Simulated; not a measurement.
# KMg: a single point in a Gaussian basis

With the program through its Python package.

Interactive session:
```pycon
>>> import json
>>> import dft as az
>>> import numpy as np
>>> import pandas as pd
>>> BASIS = "def2-SVPD"
>>> LEVEL = "ccsd_t"
>>> geometry_ang = [
...     ("K", [0.0, 0.0, 0.0]),
... ]
>>> geometry = az.Crystal.molecule()
>>> for symbol, xyz in geometry_ang:
...     geometry = geometry.atom(symbol, xyz)
...
>>> model = geometry.calculation().basis(gaussian=BASIS).correlation(LEVEL).spin("collinear", total=1).forces()
>>> r = model.session().plan(threads=1).execute().report

>>> print("reference energy %16.6f eV" % r["reference_energy_ev"])
reference energy    -16301.730124 eV
>>> print("total energy     %16.6f eV" % r["free_energy_ev"])
total energy        -16303.149315 eV
>>> print("occupied (up, down):", r["n_occupied"], " virtual:", r["n_virtual"], " frozen:", r["n_frozen"])
occupied (up, down): [5, 4]  virtual: [17, 18]  frozen: 5
>>> parts = r["correlation"]
>>> for name in ("random_phase", "coupled_cluster", "perturbative"):
...     if name in parts:
...         print(f"{name:16s} {parts[name]['energy']['hartree']:12.7f} Ha")
...
coupled_cluster    -0.0518085 Ha
perturbative       -0.0003458 Ha
>>> if "second_order" in parts:
...     pair = parts["second_order"]
...     print(f"MP2 same spin {pair['same_spin']['hartree']:.7f} Ha, opposite spin {pair['opposite_spin']['hartree']:.7f} Ha")
...
MP2 same spin -0.0149637 Ha, opposite spin -0.0321366 Ha
>>> field = r["mean_field"]
>>> print("<S^2> =", round(abs(field["state"]["spin_squared"]), 4), " relativity:", field["relativity"])
<S^2> = 0.7502  relativity: none
>>> print("passes:", field["passes"])
passes: {'evaluations': 72, 'products': 60}
>>> if "symmetry" in field:
...     print("occupied orbitals by irrep:", field["symmetry"]["occupied"])
...
occupied orbitals by irrep: [{'Ag': 4, 'B1u': 2, 'B2u': 2, 'B3u': 2}, {'Ag': 3, 'B1u': 2, 'B2u': 2, 'B3u': 2}]
>>> symbols = [site.symbol for site in geometry.cartesian_sites]
>>> forces = np.array(r["forces_ev_ang"])
>>> print("largest force", round(float(np.linalg.norm(forces, axis=1).max()), 4), "eV/A, rms", round(float(np.sqrt((forces ** 2).mean())), 4))
largest force 0.0 eV/A, rms 0.0
>>> charges = r["charge_distribution"]
>>> table = pd.DataFrame({"atom": symbols, "mulliken": charges["mulliken_charges_e"], "lowdin": charges["lowdin_charges_e"]})
>>> table.round(3)
  atom  mulliken  lowdin
0    K      -0.0    -0.0
>>> print("dipole (e A):", np.round(charges["dipole_moment_e_ang"], 4) + 0.0)
dipole (e A): [0. 0. 0.]
>>> with open("kmg.json", "w") as handle:
...     json.dump({k: r[k] for k in ("free_energy_ev", "reference_energy_ev", "n_occupied", "n_virtual")}, handle, indent=1)
...
```

It writes `kmg.json`:
```json
{
 "free_energy_ev": -16303.149315328408,
 "reference_energy_ev": -16301.730123547492,
 "n_occupied": [
  5,
  4
 ],
 "n_virtual": [
  17,
  18
 ]
}
```

Caveats:
- The input holds a mistake (an atom is missing), so what it prints is no property of KMg.
- The geometry is a force-field or estimated start, not a minimum of this method, and the basis set is short of its limit.
- The species is open-shell (spin multiplicity 2).
- The Löwdin charges here are taken after orthogonalising the functions within each atom; they differ from plain Löwdin charges, and their signs can be unphysical.
- Mulliken charges are unreliable in a basis with diffuse functions.
- S² is that of the Hartree-Fock reference.
- The spin state was assumed, and another may lie lower.
- The whole script took 1.1 s on 1 thread of Arm Neoverse V2 (shared host), peak memory 0.19 GiB.

(Lines on the test bed's own set-up are left out of the output.)
